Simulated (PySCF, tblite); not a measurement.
# C6H13BClP: geometry, infrared bands and NMR shifts

Wanted: the infrared bands and NMR shifts of C6H13BClP (`C#CC[C@@H](Cl)[C@@H](C)[BH2-][PH3+]`), by calculation.

Computed with tblite 0.8.0 and PySCF 2.14.0, with density-fitted response routines of our own, on a single molecule in the gas phase. Atoms count from 0, in the outputs and in this text.

### 1 Starting geometry

22 atoms, charge 0, multiplicity 1; geometry from: force field or distance geometry start.

Bonds of the start (Å): C0–C1 1.22, C1–C2 1.44, C2–C3 1.53, C3–Cl4 1.78, C3–C5 1.52, C5–C6 1.51, C5–B7 1.58, B7–P8 1.88, C0–H9 1.06, C2–H10 1.10, C2–H11 1.12, C3–H12 1.09, C5–H13 1.11, C6–H14 1.11, C6–H15 1.11, C6–H16 1.12, B7–H17 1.22, B7–H18 1.20, P8–H19 1.39, P8–H20 1.44, P8–H21 1.41.

### 2 Relaxing the molecule with GFN2-xTB

What the job is given:

```
{"job": {"kind": "relax", "xc": "GFN2-xTB", "basis": "xTB"}, "charge": 0, "multiplicity": 1}
C      3.855400     1.074900     0.285800
C      2.734400     0.603500     0.428800
C      1.436800     0.001100     0.627300
C      0.682500    -0.005700    -0.702800
Cl     1.682100    -0.994100    -1.797200
C     -0.659800    -0.696500    -0.529600
C     -0.436700    -2.117200    -0.062200
B     -1.670200     0.092900     0.394200
P     -2.135100     1.794100    -0.250000
H      4.822600     1.486400     0.149700
H      1.556400    -0.990200     1.078300
H      0.778700     0.593800     1.312900
H      0.589200     1.034300    -1.023000
H     -1.098100    -0.763300    -1.550300
H     -0.273600    -2.121900     1.035600
H     -1.339400    -2.699500    -0.327800
H      0.421200    -2.582000    -0.621600
H     -2.690900    -0.576800     0.389500
H     -1.341800     0.119900     1.544100
H     -1.515200     2.122500    -1.453900
H     -3.561900     1.828600    -0.407100
H     -1.847100     2.814500     0.676800
```

Launch:

```sh
$ OMP_NUM_THREADS=1 python probes_run.py task.json out
```

This one command runs all jobs of the session in turn.

The program printed:

```text
step      E/eV     max force
  0    -752.89538    2.993
  1    -752.95406    7.779
  2    -753.26091    1.160
  3    -753.37057    0.938
  4    -753.53586    0.836
  5    -753.57873    0.485
  6    -753.60541    0.304
  7    -753.61890    0.299
  8    -753.63240    0.283
  9    -753.64382    0.244
 10    -753.65395    0.246
 11    -753.66143    0.242
 12    -753.66680    0.205
 13    -753.67056    0.161
 14    -753.67365    0.122
 15    -753.67660    0.177
 16    -753.67958    0.174
 17    -753.68231    0.163
 18    -753.68444    0.117
 19    -753.68600    0.087
 20    -753.68739    0.085
 21    -753.68890    0.099
 22    -753.69056    0.108
 23    -753.69221    0.115
 24    -753.69381    0.110
 25    -753.69551    0.105
 26    -753.69735    0.112
 27    -753.69914    0.123
 28    -753.70081    0.130
 29    -753.70258    0.133
 30    -753.70469    0.126
 31    -753.70717    0.125
 32    -753.70972    0.124
 33    -753.71214    0.130
 34    -753.71491    0.148
 35    -753.71854    0.174
 36    -753.72286    0.148
 37    -753.72748    0.165
 38    -753.73261    0.164
 39    -753.73899    0.235
 40    -753.74630    0.280
 41    -753.75254    0.197
 42    -753.75622    0.143
 43    -753.75573    0.200
 44    -753.75966    0.106
 45    -753.76114    0.085
 46    -753.76371    0.082
 47    -753.76517    0.067
 48    -753.76660    0.080
 49    -753.76810    0.079
 50    -753.76992    0.090
 51    -753.77137    0.092
 52    -753.77244    0.076
 53    -753.77353    0.069
 54    -753.77490    0.079
 55    -753.77676    0.095
 56    -753.77906    0.178
 57    -753.78179    0.119
 58    -753.78499    0.116
 59    -753.78829    0.107
 60    -753.79161    0.107
 61    -753.79476    0.180
 62    -753.79711    0.108
 63    -753.79934    0.091
 64    -753.80083    0.076
 65    -753.80273    0.106
 66    -753.80402    0.120
 67    -753.80529    0.102
 68    -753.80609    0.059
 69    -753.80666    0.051
 70    -753.80715    0.048
 71    -753.80767    0.052
 72    -753.80816    0.057
 73    -753.80856    0.042
 74    -753.80888    0.041
 75    -753.80915    0.055
 76    -753.80947    0.052
 77    -753.80990    0.048
 78    -753.81041    0.043
 79    -753.81083    0.059
 80    -753.81132    0.058
 81    -753.81173    0.041
 82    -753.81209    0.040
 83    -753.81239    0.035
 84    -753.81266    0.040
 85    -753.81289    0.040
 86    -753.81310    0.033
 87    -753.81330    0.036
 88    -753.81347    0.026
 89    -753.81358    0.019
 90    -753.81365    0.015
 91    -753.81370    0.016
 92    -753.81376    0.016
 93    -753.81385    0.023
 94    -753.81395    0.022
 95    -753.81405    0.024
 96    -753.81417    0.026
 97    -753.81433    0.032
 98    -753.81456    0.040
 99    -753.81478    0.037
100    -753.81495    0.026
101    -753.81507    0.027
102    -753.81519    0.026
103    -753.81532    0.033
104    -753.81541    0.084
105    -753.81547    0.068
106    -753.81554    0.024
107    -753.81561    0.025
108    -753.81568    0.036
109    -753.81575    0.028
110    -753.81581    0.019
111    -753.81586    0.022
112    -753.81591    0.033
113    -753.81596    0.028
114    -753.81600    0.022
115    -753.81605    0.021
116    -753.81610    0.026
117    -753.81616    0.028
118    -753.81622    0.017
119    -753.81629    0.022
120    -753.81639    0.037
121    -753.81652    0.048
122    -753.81667    0.044
123    -753.81681    0.034
124    -753.81694    0.034
125    -753.81711    0.066
126    -753.81738    0.088
127    -753.81772    0.082
128    -753.81810    0.053
129    -753.81847    0.040
130    -753.81888    0.065
131    -753.81924    0.067
132    -753.81955    0.055
133    -753.81981    0.046
134    -753.82004    0.041
135    -753.82025    0.047
136    -753.82042    0.031
137    -753.82053    0.027
138    -753.82059    0.026
139    -753.82063    0.018
140    -753.82068    0.017
141    -753.82073    0.022
142    -753.82079    0.023
143    -753.82085    0.026
144    -753.82094    0.030
145    -753.82105    0.022
146    -753.82119    0.028
147    -753.82137    0.043
148    -753.82159    0.043
149    -753.82181    0.030
150    -753.82204    0.028
151    -753.82229    0.039
152    -753.82255    0.058
153    -753.82279    0.039
154    -753.82297    0.056
155    -753.82311    0.038
156    -753.82324    0.033
157    -753.82334    0.019
158    -753.82341    0.017
159    -753.82348    0.018
160    -753.82354    0.019
161    -753.82359    0.018
162    -753.82365    0.017
163    -753.82371    0.016
164    -753.82377    0.013
165    -753.82381    0.012
166    -753.82384    0.012
167    -753.82388    0.013
168    -753.82393    0.014
169    -753.82399    0.017
170    -753.82406    0.018
171    -753.82411    0.016
172    -753.82416    0.018
173    -753.82421    0.016
174    -753.82427    0.019
175    -753.82437    0.031
176    -753.82452    0.040
177    -753.82473    0.050
178    -753.82496    0.046
179    -753.82520    0.036
180    -753.82544    0.047
181    -753.82568    0.044
182    -753.82587    0.048
183    -753.82598    0.033
184    -753.82605    0.026
185    -753.82614    0.026
186    -753.82623    0.023
187    -753.82631    0.019
188    -753.82637    0.015
189    -753.82643    0.018
190    -753.82650    0.020
191    -753.82657    0.018
192    -753.82661    0.013
193    -753.82665    0.016
194    -753.82669    0.020
195    -753.82674    0.016
196    -753.82677    0.011
197    -753.82679    0.009
```

Along the way: (not every step is listed)

| step | energy from step 0 (eV) | largest force (eV/Å) |
| --- | --- | --- |
| 0 | 0.0000 | 2.9929 |
| 1 | -0.0587 | 7.7791 |
| 2 | -0.3655 | 1.1599 |
| 3 | -0.4752 | 0.9385 |
| 4 | -0.6405 | 0.8360 |
| 5 | -0.6833 | 0.4848 |
| 6 | -0.7100 | 0.3040 |
| 7 | -0.7235 | 0.2991 |
| 8 | -0.7370 | 0.2831 |
| 26 | -0.8020 | 0.1118 |
| 44 | -0.8643 | 0.1062 |
| 62 | -0.9017 | 0.1077 |
| 80 | -0.9159 | 0.0580 |
| 98 | -0.9192 | 0.0400 |
| 116 | -0.9207 | 0.0259 |
| 134 | -0.9247 | 0.0410 |
| 152 | -0.9272 | 0.0576 |
| 170 | -0.9287 | 0.0180 |
| 188 | -0.9310 | 0.0153 |
| 192 | -0.9312 | 0.0131 |
| 193 | -0.9313 | 0.0162 |
| 194 | -0.9313 | 0.0196 |
| 195 | -0.9314 | 0.0156 |
| 196 | -0.9314 | 0.0106 |
| 197 | -0.9314 | 0.0094 |

Close pairs (by a distance rule), those that changed most:

| bond | before (Å) | after (Å) | change (Å) |
| --- | --- | --- | --- |
| C5–B7 | 1.580 | 1.648 | +0.068 |
| P8–H20 | 1.436 | 1.384 | -0.052 |
| B7–P8 | 1.878 | 1.927 | +0.049 |
| C6–H16 | 1.125 | 1.089 | -0.036 |
| C0–C1 | 1.224 | 1.196 | -0.028 |
| C3–Cl4 | 1.782 | 1.809 | +0.027 |
| B7–H17 | 1.221 | 1.194 | -0.027 |
| C2–H11 | 1.120 | 1.094 | -0.026 |

The end geometry stands in the next job.

### 3 Vibrational analysis with GFN2-xTB

What the job is given:

```
{"job": {"kind": "ir", "xc": "GFN2-xTB", "basis": "xTB"}, "charge": 0, "multiplicity": 1}
C      3.379565     1.690152     0.346621
C      2.498640     0.891758     0.481075
C      1.412084    -0.056496     0.607797
C      0.641233    -0.204852    -0.701773
Cl     1.713395    -1.034189    -1.899753
C     -0.697035    -0.923460    -0.573486
C     -0.527348    -2.340672    -0.020801
B     -1.791608    -0.074315     0.319002
P     -1.675006     1.791418    -0.147096
H      4.165469     2.376841     0.243098
H      1.814042    -1.024954     0.912874
H      0.720771     0.292049     1.381171
H      0.480470     0.791847    -1.144333
H     -1.080986    -1.022776    -1.596285
H     -0.221383    -2.318632     1.022429
H     -1.475613    -2.869012    -0.077102
H      0.212114    -2.898373    -0.593438
H     -2.919160    -0.352976     0.044299
H     -1.607348    -0.088530     1.498470
H     -1.781255     2.193503    -1.466563
H     -2.670129     2.608065     0.360556
H     -0.601323     2.592988     0.200820
```

The program printed:

```text
mode    cm-1     km/mol
  1      26.7      2.40
  2      52.2      1.03
  3      95.8      5.84
  4     114.6      1.71
  5     137.4      4.84
  6     191.8      4.94
  7     223.7      0.41
  8     242.6      1.33
  9     246.2      0.76
 10     270.4      1.42
 11     286.1      0.35
 12     312.4      0.63
 13     338.3      1.53
 14     369.0      2.97
 15     451.4      0.28
 16     455.8      4.43
 17     539.4      1.01
 18     581.3      0.45
 19     634.2     16.28
 20     659.0     17.07
 21     675.1      8.71
 22     749.7      3.05
 23     809.5      4.66
 24     914.3      4.45
 25     938.6     19.39
 26     944.6      5.06
 27     981.2      6.18
 28     984.4    264.48
 29    1039.4      1.19
 30    1052.4     40.52
 31    1067.4     33.84
 32    1102.3     13.26
 33    1111.9     25.83
 34    1116.3     18.48
 35    1137.6      2.03
 36    1163.7      1.19
 37    1205.0     38.08
 38    1224.6     36.07
 39    1236.4      7.25
 40    1263.5     25.87
 41    1311.5      8.84
 42    1334.7      4.89
 43    1410.0      9.72
 44    1428.5      7.15
 45    1502.0      2.73
 46    1513.2      0.95
 47    2297.4     17.23
 48    2353.0     95.25
 49    2375.1    153.00
 50    2381.3    162.21
 51    2415.2    143.60
 52    2434.1    132.78
 53    2813.3    101.61
 54    2912.6     47.02
 55    2944.8     18.20
 56    2980.1      8.85
 57    3014.7     44.44
 58    3031.4     37.56
 59    3045.1     29.01
 60    3399.4      4.26
```

Which atoms move in the most intense modes:

| cm⁻¹ | km/mol | atoms |
| --- | --- | --- |
| 984 | 264.5 | H17 33 %, H18 24 %, B7 16 % |
| 2353 | 95.2 | H21 53 %, H19 25 %, H20 20 % |
| 2375 | 153.0 | H21 44 %, H20 28 %, H19 24 % |
| 2381 | 162.2 | H20 49 %, H19 47 % |
| 2415 | 143.6 | H18 71 %, H17 19 % |
| 2434 | 132.8 | H17 73 %, H18 22 % |
| 2813 | 101.6 | H12 93 % |
| 2913 | 47.0 | H13 93 % |

### 4 NMR shieldings: PBE0/pcSseg-1

The job, as its differences from that of step 3:

```diff
@@ -1,2 +1,2 @@
-{"job": {"kind": "ir", "xc": "GFN2-xTB", "basis": "xTB"}, "charge": 0, "multiplicity": 1}
+{"job": {"kind": "nmr", "xc": "PBE0", "basis": "pcSseg-1"}, "charge": 0, "multiplicity": 1}
 C      3.379565     1.690152     0.346621
```

With the program's defaults for keys left out, this is: GIAO PBE0/pcSseg-1 NMR shielding, non-relativistic, gas phase.

The program printed:

```text
coarse grid: 18912 points
cycle   1  E = -1061.9483351444  dE =  9.798e-01  |g| = 5.608e-01  |ddm| = 4.318e+00
cycle   2  E = -1061.9343281036  dE =  1.401e-02  |g| = 6.178e-01  |ddm| = 1.661e+00
cycle   3  E = -1062.0408264243  dE = -1.065e-01  |g| = 9.719e-02  |ddm| = 8.741e-01
cycle   4  E = -1062.0424441203  dE = -1.618e-03  |g| = 5.572e-02  |ddm| = 1.287e-01
cycle   5  E = -1062.0430847661  dE = -6.406e-04  |g| = 2.297e-02  |ddm| = 5.245e-02
cycle   6  E = -1062.0432132367  dE = -1.285e-04  |g| = 3.080e-03  |ddm| = 2.022e-02
cycle   7  E = -1062.0432154422  dE = -2.205e-06  |g| = 7.809e-04  |ddm| = 3.423e-03
final grid: 171968 points
cycle   8  E = -1062.0984104714  dE = -7.209e-05  |g| = 8.855e-03  |ddm| = 6.488e-02
cycle   9  E = -1062.0984020661  dE =  8.405e-06  |g| = 1.032e-02  |ddm| = 2.155e-02
cycle  10  E = -1062.0984303428  dE = -2.828e-05  |g| = 1.951e-03  |ddm| = 1.286e-02
cycle  11  E = -1062.0984311844  dE = -8.416e-07  |g| = 6.540e-04  |ddm| = 2.380e-03
cycle  12  E = -1062.0984312795  dE = -9.514e-08  |g| = 2.142e-04  |ddm| = 6.350e-04
cycle  13  E = -1062.0984312902  dE = -1.069e-08  |g| = 5.006e-05  |ddm| = 2.023e-04
cycle  14  E = -1062.0984312908  dE = -5.793e-10  |g| = 1.438e-05  |ddm| = 6.197e-05
converged SCF energy = -1062.0984312908

GIAO shielding tensors (ppm)
atom      isotropic    diamagn.    paramagn.     s11        s22        s33       span
  0 C      110.790     257.755    -146.965     37.060     40.173    255.137    218.078
  1 C       98.117     258.294    -160.177     -4.692      4.124    294.917    299.609
  2 C      162.109     249.490     -87.381    152.635    158.341    175.352     22.718
  3 C      106.092     248.129    -142.038     70.968    117.243    130.064     59.096
  4 Cl     760.669    1147.721    -387.052    524.565    699.819   1057.622    533.057
  5 C      153.380     245.706     -92.326    136.669    155.122    168.348     31.679
  6 C      171.111     244.838     -73.726    159.176    166.672    187.486     28.310
  7 B      140.760     188.103     -47.343    127.298    137.727    157.256     29.957
  8 P      493.378     967.684    -474.307    465.075    470.136    544.922     79.847
  9 H       30.298      34.204      -3.907     24.837     24.871     41.185     16.349
 10 H       29.246      27.617       1.630     24.243     30.341     33.154      8.911
 11 H       29.008      29.946      -0.938     22.903     30.509     33.613     10.710
 12 H       27.998      33.893      -5.895     22.890     26.850     34.254     11.364
 13 H       30.390      32.185      -1.795     26.919     28.870     35.381      8.462
 14 H       31.185      29.569       1.616     27.084     29.790     36.681      9.598
 15 H       30.618      28.369       2.249     25.703     28.131     38.021     12.318
 16 H       29.894      29.336       0.557     23.880     30.283     35.517     11.637
 17 H       30.053      29.645       0.408     25.303     29.858     34.999      9.696
 18 H       30.482      29.236       1.246     27.254     30.286     33.905      6.651
 19 H       28.112      29.977      -1.866     23.536     25.356     35.442     11.906
 20 H       28.023      28.178      -0.155     23.608     23.851     36.610     13.002
 21 H       27.889      30.637      -2.748     22.669     26.853     34.145     11.476
```

Run time: 3.1 min. Hardware: 1 thread of Intel Xeon at 2.50GHz, shared host; peak memory 1.1 GiB.

Shifts follow as δ = σ(reference) − σ, with reference shieldings (ppm) from runs at the same level and on the same kind of geometry: ¹H TMS 31.72, ¹³C TMS 186.9, ³¹P H3PO4 318.4, ¹¹B BF3·OEt2 100.1, ³⁵Cl HCl 950. The references are single molecules in the gas phase, so shifts against H2O, NH3, PH3, H3PO4 or CFCl3 are not on the usual liquid scales and can be off by tens of ppm. Atoms listed in one row are averaged.

| atoms | environment | σ (ppm) | δ (ppm) | δ scaled to CDCl3 |
| --- | --- | --- | --- | --- |
| C1 | alkyne carbon | 98.1 | 88.8 | 84.8 |
| C3 | sp3 CH bonded to Cl | 106.1 | 80.8 | 77.0 |
| C0 | terminal alkyne carbon | 110.8 | 76.1 | 72.4 |
| C5 | sp3 CH bonded to B | 153.4 | 33.5 | 30.8 |
| C2 | propargylic sp3 CH2 | 162.1 | 24.8 | 22.3 |
| C6 | methyl carbon | 171.1 | 15.8 | 13.5 |
| H12 | hydrogen on an sp3 CH bonded to Cl | 28.00 | 3.72 | 3.61 |
| H19, H20, H21 | hydrogen on a phosphorus bonded to B | 28.01 | 3.71 | – |
| H11 | hydrogen on a propargylic sp3 CH2 | 29.01 | 2.71 | 2.66 |
| H10 | hydrogen on a propargylic sp3 CH2 | 29.25 | 2.47 | 2.43 |
| H17 | hydrogen on a boron bonded to C, P | 30.05 | 1.66 | – |
| H9 | hydrogen on a terminal alkyne carbon | 30.30 | 1.42 | 1.44 |
| H13 | hydrogen on an sp3 CH bonded to B | 30.39 | 1.33 | 1.36 |
| H18 | hydrogen on a boron bonded to C, P | 30.48 | 1.24 | – |
| H14, H15, H16 | hydrogen on a methyl carbon | 30.57 | 1.15 | 1.19 |
| Cl4 | chlorine bonded to C | 761 | 189 | – |
| B7 | boron bonded to C, P, 2 H | 140.8 | -40.7 | – |
| P8 | phosphorus bonded to B, 3 H | 493.4 | -175.0 | – |

The scaled column applies a straight-line fit of computed shieldings to shifts measured in CDCl3, with any fitted terms for Cl, Br or S neighbours (root-mean-square error 0.16 ppm for H, 1.9 ppm for C).

The run also stored atomic charges by several schemes (e):

| atoms | Mulliken | IAO | Hirshfeld | ESP fit |
| --- | --- | --- | --- | --- |
| C0 | -0.39 | -0.26 | -0.13 | -0.47 |
| C1 | 0.19 | -0.02 | -0.05 | 0.03 |
| C2 | -0.07 | -0.28 | -0.06 | -0.14 |
| C3 | -0.32 | -0.06 | 0.02 | -0.32 |
| Cl4 | -0.11 | -0.14 | -0.07 | -0.13 |
| C5 | -0.35 | -0.20 | -0.10 | 0.23 |
| C6 | -0.21 | -0.41 | -0.12 | -0.41 |
| B7 | -0.20 | -0.48 | -0.09 | 0.00 |
| P8 | 0.04 | 0.57 | 0.32 | 0.25 |

Mayer bond orders: C0–C1 2.53, C1–C2 1.12, C2–C3 0.96, C3–Cl4 1.01, C3–C5 1.00, C5–C6 1.06, C5–B7 0.89, B7–P8 0.73.

Orbitals, density, ELF and potential are computed afterwards from the orbital file.

Frontier orbitals at PBE0/pcSseg-1, with the share of their density that lies nearest to each atom:

| orbital | energy (eV) | lies on |
| --- | --- | --- |
| HOMO | -7.73 | C0 36 %; C1 29 %; Cl4 12 % |
| LUMO | -0.01 | P8 24 %; H20 23 %; H12, H19, H21 about 10 % each |

ELF in a plane through or near 10 of the atoms.

Ten even steps from '0' (0.00) to '9' (1.00):
```
0000000000000000000000000000
0000000000000000000000000000
0000000000000002420000000000
0000000000000019993000000000
0000000000089639994000000000
0000000000299953881000000000
0000000000099916150110000000
0000222442002568957995000000
0006997675100036329998000000
0008992385522118628995000000
0003884451858547861110000000
0000036776557326842100000000
0000013430364015259960000000
0000000000142026169980000000
0000000000000048736820000000
0000000000000027610000000000
0000000000000000000000000000
0000000000000000000000000000
0000000000000000000000000000
0000000000000000000000000000
```
The map spans 14.8 Å across and 12.2 Å up, centred on the molecule. Atoms in the plane (x, y in Å): C0 (-3.8, 0.1), C1 (-2.7, -0.2), C6 (1.5, -1.9), B7 (1.6, 0.7), P8 (0.8, 2.3), H9 (-4.8, 0.4), H15 (2.5, -2.0), H17 (2.8, 0.9), H20 (1.3, 3.5), H21 (-0.5, 2.6).

log10 of the density (e/Å³) in the same plane.

Ten even steps from '0' (-4.0) to '9' (1.3):
```
0000000000000000000000000000
0000000000000001110000000000
0000000000001223332000000000
0000000000123345553100000000
0000000001245567764210000000
0000000011356777764311000000
0000123333356779765432100000
0012344444345667766543100000
0023566665444566777754200000
0024678977666667776643200000
0023567888777667765432100000
0012355666777667765432000000
0001234455666557877642000000
0000122333455457877642000000
0000000012333356665431000000
0000000000112245543310000000
0000000000000122221100000000
0000000000000000000000000000
0000000000000000000000000000
0000000000000000000000000000
```
The map spans 14.8 Å across and 12.2 Å up, centred on the molecule. Atoms in the plane (x, y in Å): C0 (-3.8, 0.1), C1 (-2.7, -0.2), C6 (1.5, -1.9), B7 (1.6, 0.7), P8 (0.8, 2.3), H9 (-4.8, 0.4), H15 (2.5, -2.0), H17 (2.8, 0.9), H20 (1.3, 3.5), H21 (-0.5, 2.6).

On the surface of density 0.002 e/bohr³ the electrostatic potential runs from -1.21 V near Cl4 to 1.66 V near H21.

### 5 Outcome

| quantity | value |
| --- | --- |
| strongest single infrared mode (GFN2-xTB) | 984 cm⁻¹, 264 km/mol |
| zero-point energy (GFN2-xTB) | 105.6 kcal/mol |
| ¹³C shifts against TMS (PBE0/pcSseg-1) | 88.8, 80.8, 76.1, 33.5, 24.8, 15.8 ppm |
| ¹H shifts against TMS (PBE0/pcSseg-1, means over atoms taken as alike) | 3.72, 3.71, 2.71, 2.47, 1.66, 1.42, 1.33, 1.24, 1.15 ppm |
| ³⁵Cl shifts against HCl (PBE0/pcSseg-1) | 189 ppm |
| ¹¹B shifts against BF3·OEt2 (PBE0/pcSseg-1) | -40.7 ppm |
| ³¹P shifts against H3PO4 (PBE0/pcSseg-1) | -175.0 ppm |
| surface potential, least and greatest | -1.21 V and 1.66 V |

In words: Over 197 steps the energy fell by 0.931 eV; of the close pairs, C5–B7 changed most, 1.580 to 1.648 Å. All 60 modes are real, so the xTB geometry is a minimum. GFN2-xTB is a fitted tight-binding method: band positions and strengths are rough. Its intensities can rank the bands wrongly. At PBE0/pcSseg-1: The largest span, 533 ppm, is at Cl4, where the paramagnetic term is -387 ppm.
